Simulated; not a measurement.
# SnP4: the cost of one run

Program: an electronic-structure code. Level of theory: DFT PBE, scalar-relativistic, plane waves, PAW, unless a step names another level. These are calculated values, not measurements.

10 further runs of the same task are left out: 2 that didn't finish, 8 set aside as unsound or not needed.

### Step 1. The formula and the candidates

Pauling electronegativities: Sn 1.96, P 2.19 (spread 0.23). No set of common oxidation states balances it. Tabulated atomic sizes suggest about 21 Å³/atom. 20 candidates were drawn, by swapping species into database cells of other compounds, at random by space group and Wyckoff sites, or by hand, as the table says:

```tsv
name	made from	space group no.	Wyckoff sites	atoms (primitive cell)	V (Å³/atom)
c01	random	217	Sn 2a; P 8c	5	24.0
c02	database cell of LuAg4	87	Sn 2a; P 8h	5	19.1
c03	random	229	Sn 2a; P 8c	5	26.0
c04	random	216	Sn 4d; P 16e	5	22.8
c05	random	166	Sn 3a; P 9e, 3b	5	23.8
c06	database cell of Li4Mg	166	Sn 3a; P 6c, 6c	5	28.9
c07	database cell of MnB4	71	Sn 2a; P 8l	5	18.0
c08	random	191	Sn 1b; P 3f, 1a	5	22.3
c09	built by hand: ordered GeP5-like A7 derivative	2	Sn 2i; P 2i, 2i, 2i, 2i	10	20.6
c10	random	221	Sn 1a; P 3d, 1b	5	21.0
c11	built by hand: CdP4 (MgP4)	14	Sn 2a; P 4e, 4e	10	20.7
c12	database cell of SO4	216	Sn 4a; P 16e	5	28.9
c13	built by hand: Sn-intercalated blue phosphorus, rhombohedral stacking	166	Sn 3a; P 6c, 6c	5	20.7
c14	database cell of NbTe4	124	Sn 2a; P 8m	10	21.3
c15	database cell of YbGa4	12	Sn 2a; P 4i, 4h	5	22.3
c16	random	227	Sn 8b; P 32e	10	26.0
c17	database cell of SnI4	215	Sn 1a; P 4e	5	23.6
c18	database cell of YbGa4	139	Sn 2a; P 4e, 4d	5	22.2
c19	random	189	Sn 1a; P 3f, 1b	5	26.0
c20	built by hand: Sn-intercalated blue phosphorus, trigonal stacking	164	Sn 1a; P 2d, 2d	5	20.7
```

### Step 2. Screening run of c05

input.yaml

```yaml
crystal:
  lattice:
    - [2.61891173, 1.51202939, 5.01871839]
    - [-2.61891173, 1.51202939, 5.01871839]
    - [0.0, -3.02405879, 5.01871839]
  atoms:
    - { symbol: Sn, position: [0.0, 0.0, 0.0] }
    - { symbol: P, position: [0.5, 0.5, 0.0] }
    - { symbol: P, position: [0.0, 0.5, 0.5] }
    - { symbol: P, position: [0.5, 0.0, 0.5] }
    - { symbol: P, position: [0.5, 0.5, 0.5] }
basis:
  ecutwfc: 420
kpoints:
  mp_grid: { grid: [4, 4, 4] }
hamiltonian:
  xc: pbe
scf:
  occupations: { method: gaussian, width: 0.2 }
  lower_state_search: "off"
output:
  forces: true
  stress: true
  eigenvalues: true
relax:
  adjacent_minimum: "off"
  f_tol: 0.08
  max_steps: 16
  cell: { stress_tol: 0.8 }
```

Launch:

```bash
> dft run input.yaml --threads 1 --pin off --max-ram 2560MiB --backend cpu --events-out ev --progress --plain --runs-dir out
```

Q: Estimate wall time and peak memory on 1 thread of Intel Xeon at 2.50GHz (Skylake/Cascade Lake), shared host.

About 47 s, with a peak of 0.41 GiB.
